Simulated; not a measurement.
# 8 CH4 in a periodic box: molecular dynamics, part 2 of 3

Aim: see how the packed molecules move, order and perhaps react. The start is relaxed first. Runs: 300 steps of 0.5 fs under a Langevin thermostat at 400 K; 400 steps of 0.5 fs at constant energy, with velocities drawn for 400 K. The molecules were packed at random to 0.47 g/cm³.

DFT PBE+D3(BJ), plane waves, PAW, scalar-relativistic, no spin polarisation. The steps go on from the part before.

### 4 Run 1

300 steps of 0.5 fs under a Langevin thermostat at 400 K, from the relaxed start. H is given a mass of 2.014 u.

Input file input.yaml:

```yaml
crystal:
  lattice:
    - [7.683475, 0.0, 0.0]
    - [0.0, 7.683475, 0.0]
    - [0.0, 0.0, 7.683475]
  atoms:
    - { symbol: C, position: [0.70032399, 0.61902195, 1.00239767] }
    - { symbol: H, position: [0.72138849, 0.47857187, 0.9932985] }
    - { symbol: H, position: [0.57223873, 0.64405033, 1.0585188] }
    - { symbol: H, position: [0.70797707, 0.67619543, 0.87216198] }
    - { symbol: H, position: [0.80026432, 0.67728609, 1.08556121] }
    - { symbol: C, position: [0.08122142, 0.54249579, 0.82105414] }
    - { symbol: H, position: [0.05560732, 0.67802891, 0.85711369] }
    - { symbol: H, position: [0.07689492, 0.4606687, 0.93741513] }
    - { symbol: H, position: [0.20995695, 0.53185474, 0.76075064] }
    - { symbol: H, position: [-0.018236, 0.49878755, 0.72896575] }
    - { symbol: C, position: [0.39332169, 0.30747649, 0.09204113] }
    - { symbol: H, position: [0.44774178, 0.32756807, 0.22209623] }
    - { symbol: H, position: [0.27753215, 0.22513218, 0.10123818] }
    - { symbol: H, position: [0.49042531, 0.24446969, 0.00904076] }
    - { symbol: H, position: [0.35809796, 0.43306542, 0.03537081] }
    - { symbol: C, position: [0.40048116, 0.8784551, 0.24794863] }
    - { symbol: H, position: [0.33434425, 0.96293927, 0.34139596] }
    - { symbol: H, position: [0.54038447, 0.90496284, 0.25137389] }
    - { symbol: H, position: [0.35083302, 0.90491103, 0.11682546] }
    - { symbol: H, position: [0.37713119, 0.74191174, 0.28177585] }
    - { symbol: C, position: [0.5466033, 0.16927897, 0.63131878] }
    - { symbol: H, position: [0.59408943, 0.15803857, 0.49748948] }
    - { symbol: H, position: [0.47886697, 0.29357952, 0.64820847] }
    - { symbol: H, position: [0.65679363, 0.16233749, 0.7213578] }
    - { symbol: H, position: [0.45632219, 0.06223154, 0.65856994] }
    - { symbol: C, position: [0.87022155, 0.81535073, 0.51248141] }
    - { symbol: H, position: [0.94619271, 0.88485781, 0.61085768] }
    - { symbol: H, position: [0.76437815, 0.74438486, 0.57628657] }
    - { symbol: H, position: [0.95441276, 0.72313006, 0.44388834] }
    - { symbol: H, position: [0.81567163, 0.90876169, 0.41991318] }
    - { symbol: C, position: [0.91598882, 0.0670414, 1.00090364] }
    - { symbol: H, position: [0.96845881, -0.01421178, 1.10567029] }
    - { symbol: H, position: [0.80767756, -0.00089712, 0.93808175] }
    - { symbol: H, position: [1.01817561, 0.09336827, 0.90492406] }
    - { symbol: H, position: [0.86969338, 0.19020503, 1.05539251] }
    - { symbol: C, position: [0.08277923, 0.28467049, 0.42730382] }
    - { symbol: H, position: [0.15349786, 0.40139769, 0.46822562] }
    - { symbol: H, position: [-0.02520644, 0.26024903, 0.51707181] }
    - { symbol: H, position: [0.17125175, 0.17331587, 0.42843323] }
    - { symbol: H, position: [0.03241825, 0.30319977, 0.29543151] }
basis:
  ecutwfc: 420.0
kpoints:
  mp_grid: { grid: [1, 1, 1] }
hamiltonian:
  xc: pbe
  dispersion: d3bj
scf:
  occupations: { method: fermi_dirac, width: 0.05 }
  lower_state_search: "off"
md:
  timestep: 0.5
  n_steps: 300
  ensemble: nvt_langevin
  temperature: 400.0
  initial_velocities: maxwell_boltzmann
  seed: 505175
  friction: 0.02
  masses: [{ species: H, mass: 2.014 }]
```

The run is started by

```sh
dft run input.yaml --threads 1 --pin off --max-ram 3072MiB --backend cpu --events-out ev --progress --plain --runs-dir out
```

The program printed, cut to the lines that bear on the results:

```text
Warning: md: disabling space-group detection — thermal motion breaks the input geometry's symmetry, so no spatial operation reduces the k-mesh or symmetrises the density; time reversal is kept, so that k and −k are solved as one point where they differ and the mesh holds both, and exact [...]
Warning: RAYON_NUM_THREADS=1 ignored (pool sized by the plan → 1); use --threads N
[...]
Pseudopotentials: kind: paw
Pseudopotential: C, paw, valence charge 4, recommended cutoff 420 eV (normal), C.paw
Pseudopotential: H, paw, valence charge 1, recommended cutoff 420 eV (normal), H.paw
Functional definition: PBE
[...]
Bands: 72, of which v1, the nominal top of the filled ones, is band 32 counted from 1 (31 counted from 0)
Symmetry: 1 space group operations
k-points: 1
[...]
SCF iter   1: F=—  HF=-2526.622079 eV  |F-HF|=—  |Δ(HF+E_count)|=         —  Δρ=1.86e-3  dr2=2.13e-2  ethr=1.77e-3  ⟨swp⟩=6.0  Hψ=355  notcnv=0  defer=22
[...]
md step     0: t =     0.00 fs  T =   390.0 K  F+E_penalty+E_count = -2526.63554525 eV  E_kin = 2.016456 eV  (8 SCF iters)
[...]
md step     2: t =     1.00 fs  T =   361.1 K  F+E_penalty+E_count = -2526.54762812 eV  E_kin = 1.867003 eV  (6 SCF iters)
[...]
md step     3: t =     1.50 fs  T =   339.4 K  F+E_penalty+E_count = -2526.44744903 eV  E_kin = 1.754759 eV  (7 SCF iters)
```

### 5 More of the same log: dynamics from the start

Output, continued, cut to the lines that bear on the results:

```text
md step     4: t =     2.00 fs  T =   319.8 K  F+E_penalty+E_count = -2526.32532334 eV  E_kin = 1.653416 eV  (7 SCF iters)
[...]
md step    20: t =    10.00 fs  T =   258.0 K  F+E_penalty+E_count = -2525.63118276 eV  E_kin = 1.333857 eV  (6 SCF iters)
[...]
md step    36: t =    18.00 fs  T =   323.2 K  F+E_penalty+E_count = -2525.96049970 eV  E_kin = 1.670889 eV  (5 SCF iters)
[...]
  atom   3  H     -0.00980616     0.36729660     0.50754440
  atom   4  H      0.04848100     0.24061638    -0.16665197
  atom   5  H     -1.43871431     0.18244690    -0.12747465
  atom   6  C     -0.26735485    -1.98594883    -0.45819610
  atom   7  H     -0.32896989     0.64069079     0.18604041
  atom   8  H      1.15953792     0.29973116     0.37266544
[...]
--- MD trajectory: 300 steps, t = 0.0 → 150.0 fs ---
  final state: T = 381.2 K   F+E_penalty+E_count = -2525.34199377 eV   E_kin = 1.970719 eV
```

Wall time 10 min (1 thread of Arm Neoverse V1, shared host); peak memory 0.43 GiB.

### 6 Frames and traces

The trajectory, every 22 steps (energies from step 0); msd is the mean square displacement from the start, the centre of mass held:

```csv
time (fs),T (K),potential energy change (meV/atom),msd H (Å²),msd C (Å²)
0.0,390,0.0,0.000,0.000
11.0,265,24.5,0.025,0.008
22.0,294,23.5,0.090,0.020
33.0,308,23.2,0.164,0.039
44.0,269,30.0,0.251,0.055
55.0,291,32.0,0.338,0.064
66.0,322,34.5,0.377,0.087
77.0,346,29.3,0.458,0.100
88.0,334,39.1,0.564,0.114
99.0,381,36.1,0.635,0.145
110.0,364,36.4,0.729,0.162
121.0,347,35.1,0.823,0.174
132.0,382,38.0,0.903,0.200
143.0,437,29.6,1.013,0.218
150.0,381,32.3,1.119,0.224
```

time (fs), T (K) and a bar:
```
      0.0        390 ######################
      6.5        285 #####
     13.0        355 ################
     19.5        317 ##########
     26.0        257 #
     32.5        311 #########
     39.0        256 #
     45.5        256 #
     52.0        250 
     58.5        286 ######
     65.0        345 ###############
     71.5        322 ###########
     78.5        387 #####################
     85.0        383 #####################
     91.5        389 ######################
     98.0        337 ##############
    104.5        375 ###################
    111.0        340 ##############
    117.5        321 ###########
    124.0        337 ##############
    130.5        402 ########################
    137.0        443 ##############################
    143.5        431 ############################
    150.0        381 ####################
```

Pair distribution over the second half of the run:

```csv
r (Å),g H–H,g C–H,g C–C
0.68,0.00,0.00,0.00
0.84,0.00,0.00,0.00
1.00,0.00,9.37,0.00
1.16,0.00,14.07,0.00
1.32,0.00,0.00,0.00
1.48,0.01,0.00,0.00
1.64,1.48,0.00,0.00
1.80,4.62,0.00,0.00
1.96,0.98,0.00,0.00
2.12,0.25,0.00,0.00
2.28,0.50,0.09,0.00
2.44,0.68,0.13,0.00
2.60,0.84,0.31,0.00
2.76,0.91,0.60,0.00
2.92,0.86,0.82,0.22
3.08,0.76,1.03,0.63
3.24,0.71,1.03,0.62
3.40,0.84,1.22,1.30
3.56,1.09,1.41,0.98
3.72,1.02,1.22,2.72
```

First peaks of g(r) (not always the tallest), and, where a minimum follows, the mean number of second-named atoms round a first-named one up to the next minimum:

```csv
pair,peak (Å),height,minimum (Å),neighbours
H–H,1.80,4.6,2.12,3.2
C–H,1.08,20.7,1.32,4.0
```

Maxima of the velocity power spectrum (cm⁻¹, relative height; resolution about 440 cm⁻¹): 1000 (73), 2220 (45).

### 7 Positions and forces

Extended XYZ, with forces in eV/Å:

```xyz
40
Lattice="7.683 0.000 0.000 0.000 7.683 0.000 0.000 0.000 7.683" Properties=species:S:1:pos:R:3:forces:R:3 pbc="T T T" time_fs=75.0 T=319 dE=1.4685
C     5.316    4.728    7.685   -1.225    0.106    1.985
H     4.847    3.715    7.673    0.827    0.463    0.066
H     4.528    5.399    8.089    0.377   -0.482   -0.231
H     5.482    5.093    6.712    0.598    0.221   -1.449
H     6.194    4.890    8.359   -0.505   -0.563   -0.602
C     0.771    4.358    6.601   -0.245   -2.620   -1.303
H     0.900    5.287    7.035    0.732    1.958    1.203
H     0.145    3.702    7.270    0.479    0.565   -0.976
H     1.704    3.835    6.305   -0.093    0.342    0.691
H     0.354    4.568    5.609   -0.712   -0.255    0.222
C     2.587    2.369    0.927   -0.973   -0.089   -2.127
H     2.973    2.187    1.892   -0.143   -0.183    1.417
H     1.562    1.955    0.654    1.299    0.212    0.755
H     3.327    1.914    0.264   -0.019   -0.056   -0.372
H     2.551    3.433    0.684    0.102    0.078    0.235
C     3.430    6.814    1.820    2.696   -0.129   -1.211
H     3.278    7.522    2.580   -0.669    0.759    1.315
H     4.555    6.935    1.578   -1.472   -0.257    0.349
H     2.923    7.132    0.921   -0.496   -0.133   -0.354
H     3.267    5.776    2.094   -0.284   -0.045    0.157
C     4.187    1.160    4.778    0.726    2.290    0.239
H     5.241    1.430    4.536   -0.737   -0.421   -0.041
H     3.475    1.786    4.242    0.058    0.264   -0.225
H     4.025    1.342    5.822    0.025    0.371    0.860
H     3.906    0.176    4.642   -0.096   -2.381   -0.667
C     6.940    6.532    4.008   -1.890    0.775   -0.345
H     6.578    7.628    3.946    0.333   -1.671    0.767
H     6.508    5.860    4.821    0.814    1.369   -0.471
H     8.014    6.566    3.899    0.474   -0.399    0.249
H     6.483    6.098    3.110    0.315   -0.111   -0.348
C     7.039    0.604    7.380   -0.194   -1.104    0.834
H     7.704   -0.045    7.964   -0.010   -0.277   -0.129
H     6.195    0.018    7.021   -0.110   -0.239   -0.050
H     7.593    0.942    6.522    0.176    0.837   -0.249
H     6.649    1.298    8.124    0.090    0.759   -0.384
C     0.625    2.397    3.397   -1.820    2.051   -0.996
H     1.084    3.436    3.337   -0.388   -1.123    0.247
H    -0.234    2.412    4.133    0.931   -0.101   -0.623
H     1.354    1.665    3.600    0.912   -0.927    0.568
H     0.233    2.187    2.360    0.119    0.147    0.992
40
Lattice="7.683 0.000 0.000 0.000 7.683 0.000 0.000 0.000 7.683" Properties=species:S:1:pos:R:3:forces:R:3 pbc="T T T" time_fs=150.0 T=381 dE=1.2936
C     5.171    4.604    7.756    1.909   -1.640   -0.285
H     5.304    3.538    7.396   -0.321    0.947    0.031
H     4.469    4.526    8.571   -0.010    0.367    0.507
H     4.780    5.216    6.950    0.049    0.241   -0.167
H     6.236    4.878    8.063   -1.439    0.182   -0.128
C     1.455    4.273    6.419   -0.267   -1.986   -0.458
H     1.947    4.977    7.075   -0.329    0.641    0.186
H     0.409    3.941    6.689    1.159    0.300    0.373
H     2.162    3.399    6.365   -0.839    0.393    0.141
H     1.339    4.580    5.391    0.272    0.726   -0.379
C     2.722    2.422    1.250   -0.548   -0.346   -0.402
H     3.183    2.360    2.256   -0.234    0.132   -0.559
H     1.633    2.170    1.271    0.820    0.222    0.121
H     3.185    1.709    0.559    0.186   -0.088    0.166
H     2.847    3.393    0.768   -0.071    0.088    0.409
C     3.300    6.919    1.879    1.032    1.313   -2.019
H     3.027    7.831    2.347   -0.186    0.825    0.911
H     4.059    7.221    1.104   -0.350   -0.362    0.652
H     2.439    6.633    1.315   -0.739   -0.888   -0.209
H     3.731    6.222    2.543    0.224   -1.090    0.808
C     4.057    1.370    5.123   -1.824    0.877    0.836
H     4.926    1.830    5.620   -0.040   -0.182   -0.698
H     3.460    2.111    4.494    0.539   -0.359    1.228
H     3.423    0.957    5.990    0.529    0.467   -1.367
H     4.232    0.611    4.384    0.762   -0.827   -0.018
C     7.283    6.469    4.378    0.098    2.464   -1.016
H     6.575    7.320    4.043    0.721   -1.094    0.934
H     7.668    6.628    5.432   -0.776   -0.573   -1.123
H     8.121    6.647    3.666   -0.006   -0.256    0.469
H     6.822    5.548    4.046   -0.132   -0.563    0.676
C     6.820    0.857    7.567    0.554    0.847    0.326
H     7.879    0.511    7.708   -0.677    0.475   -0.187
H     6.236   -0.028    7.272   -0.117    0.472   -0.096
H     6.761    1.741    6.855    0.195   -1.300    0.377
H     6.460    1.284    8.533    0.125   -0.551   -0.367
C     0.448    2.307    3.485    2.044   -0.892    0.581
H     1.204    3.014    3.138    0.087   -0.013    0.339
H     0.105    2.565    4.462   -0.278    0.224    0.880
H     0.875    1.267    3.502   -0.338    0.905   -0.082
H    -0.333    2.377    2.805   -1.784   -0.095   -1.389
```

On run 1: Against a set 400 K the second half averages 375 K with a spread of 35 K (in equilibrium 40 atoms would scatter by about 52 K, over a far longer run). Over the second half H atoms stand 0.9 Å (root mean square) from where they began, and the farthest move is 2.1 Å.

### 8 Run 2

400 steps of 0.5 fs at constant energy, with velocities drawn for 400 K, starting from the last frame of an earlier run, with new velocities. H is given a mass of 2.014 u.

Input file input.yaml:

```yaml
crystal:
  lattice:
    - [7.683475, 0.0, 0.0]
    - [0.0, 7.683475, 0.0]
    - [0.0, 0.0, 7.683475]
  atoms:
    - { symbol: C, position: [0.67304617, 0.59925339, 1.00946878] }
    - { symbol: H, position: [0.69025409, 0.46051129, 0.96260269] }
    - { symbol: H, position: [0.58165861, 0.58903695, 1.1155121] }
    - { symbol: H, position: [0.62213626, 0.67889312, 0.90455874] }
    - { symbol: H, position: [0.81165689, 0.63490043, 1.04940233] }
    - { symbol: C, position: [0.18933029, 0.55617001, 0.83544902] }
    - { symbol: H, position: [0.25340697, 0.64770969, 0.92077709] }
    - { symbol: H, position: [0.05324009, 0.51293133, 0.87054491] }
    - { symbol: H, position: [0.28133851, 0.44242557, 0.828448] }
    - { symbol: H, position: [0.17423897, 0.59608239, 0.70157083] }
    - { symbol: C, position: [0.35429262, 0.31522545, 0.1626462] }
    - { symbol: H, position: [0.41431224, 0.30709102, 0.29368664] }
    - { symbol: H, position: [0.21257313, 0.28245463, 0.16543064] }
    - { symbol: H, position: [0.41452822, 0.22244307, 0.07278873] }
    - { symbol: H, position: [0.37053946, 0.44163422, 0.10002332] }
    - { symbol: C, position: [0.42948745, 0.9004932, 0.2446043] }
    - { symbol: H, position: [0.39392936, 1.01914242, 0.30548572] }
    - { symbol: H, position: [0.5282552, 0.9397767, 0.143723] }
    - { symbol: H, position: [0.31736918, 0.86332871, 0.17108695] }
    - { symbol: H, position: [0.48555557, 0.80981973, 0.3309131] }
    - { symbol: C, position: [0.52795976, 0.1782436, 0.66669973] }
    - { symbol: H, position: [0.64112759, 0.23814924, 0.73148904] }
    - { symbol: H, position: [0.4503577, 0.27469522, 0.58482413] }
    - { symbol: H, position: [0.44555307, 0.12450898, 0.77958719] }
    - { symbol: H, position: [0.55075908, 0.07951489, 0.57056674] }
    - { symbol: C, position: [0.94782779, 0.84196455, 0.56983086] }
    - { symbol: H, position: [0.85569041, 0.9527016, 0.52622024] }
    - { symbol: H, position: [0.99801029, 0.86263043, 0.70693278] }
    - { symbol: H, position: [1.05697568, 0.86511678, 0.47709701] }
    - { symbol: H, position: [0.88790995, 0.72201874, 0.52659118] }
    - { symbol: C, position: [0.88760608, 0.11159176, 0.98481898] }
    - { symbol: H, position: [1.02543529, 0.0665074, 1.00315067] }
    - { symbol: H, position: [0.81160209, -0.00360353, 0.94638516] }
    - { symbol: H, position: [0.87999633, 0.22655813, 0.89213396] }
    - { symbol: H, position: [0.84071779, 0.16717447, 1.11054991] }
    - { symbol: C, position: [0.05824509, 0.30018884, 0.45355134] }
    - { symbol: H, position: [0.15674067, 0.39226532, 0.40842006] }
    - { symbol: H, position: [0.01367359, 0.33387206, 0.58069999] }
    - { symbol: H, position: [0.11390271, 0.16486033, 0.45571968] }
    - { symbol: H, position: [-0.0433929, 0.30929537, 0.36512712] }
basis:
  ecutwfc: 420.0
kpoints:
  mp_grid: { grid: [1, 1, 1] }
hamiltonian:
  xc: pbe
  dispersion: d3bj
scf:
  occupations: { method: fermi_dirac, width: 0.05 }
  lower_state_search: "off"
md:
  timestep: 0.5
  n_steps: 400
  ensemble: nve
  temperature: 400.0
  initial_velocities: maxwell_boltzmann
  seed: 990521
  masses: [{ species: H, mass: 2.014 }]
```

The run is started by

```sh
dft run input.yaml --threads 1 --pin off --max-ram 3072MiB --backend cpu --events-out ev --progress --plain --runs-dir out
```

The program printed, cut to the lines that bear on the results:

```text
Warning: md: disabling space-group detection — thermal motion breaks the input geometry's symmetry, so no spatial operation reduces the k-mesh or symmetrises the density; time reversal is kept, so that k and −k are solved as one point where they differ and the mesh holds both, and exact [...]
Warning: RAYON_NUM_THREADS=1 ignored (pool sized by the plan → 1); use --threads N
[...]
[... 4 set-up lines as earlier in the session ...]
[...]
md step     4: t =     2.00 fs  T =   328.4 K  F+E_penalty+E_count = -2524.97745073 eV  E_kin = 1.655736 eV  conserved = -2523.32171513 eV  (7 SCF iters)
[...]
md step     6: t =     3.00 fs  T =   314.8 K  F+E_penalty+E_count = -2524.90760777 eV  E_kin = 1.586874 eV  conserved = -2523.32073339 eV  (3 SCF iters)
md step     7: t =     3.50 fs  T =   321.2 K  F+E_penalty+E_count = -2524.94004420 eV  E_kin = 1.618967 eV  conserved = -2523.32107675 eV  (3 SCF iters)
md step     8: t =     4.00 fs  T =   335.5 K  F+E_penalty+E_count = -2525.01313922 eV  E_kin = 1.691227 eV  conserved = -2523.32191236 eV  (3 SCF iters)
```

### 9 The output, continued: dynamics from the last frame of the run before

Output, continued, cut to the lines that bear on the results:

```text
md step     9: t =     4.50 fs  T =   355.2 K  F+E_penalty+E_count = -2525.11368570 eV  E_kin = 1.790641 eV  conserved = -2523.32304445 eV  (3 SCF iters)
[...]
md step    23: t =    11.50 fs  T =   338.0 K  F+E_penalty+E_count = -2525.02598537 eV  E_kin = 1.703666 eV  conserved = -2523.32231915 eV  (3 SCF iters)
[...]
  atom   4  H      0.16472416    -0.32418188     0.62698238
  atom   5  H     -0.22958496    -0.58989068    -0.52961214
  atom   6  C      2.31343870    -1.17729169     1.53334081
  atom   7  H     -0.14168040    -0.50633875    -0.34553202
  atom   8  H     -0.61528797     0.25160931    -0.28723487
[...]
--- MD trajectory: 400 steps, t = 0.0 → 200.0 fs ---
  final state: T = 407.1 K   F+E_penalty+E_count = -2525.37545493 eV   E_kin = 2.052334 eV
  conserved energy: peak-to-peak 6.584e-3 eV (1.646e-4 eV/atom) over 200.0 fs
```

Run time: 12 min. Hardware: 1 thread of Arm Neoverse V1, shared host; peak memory 0.43 GiB.

(Continued in part 3 of 3.)
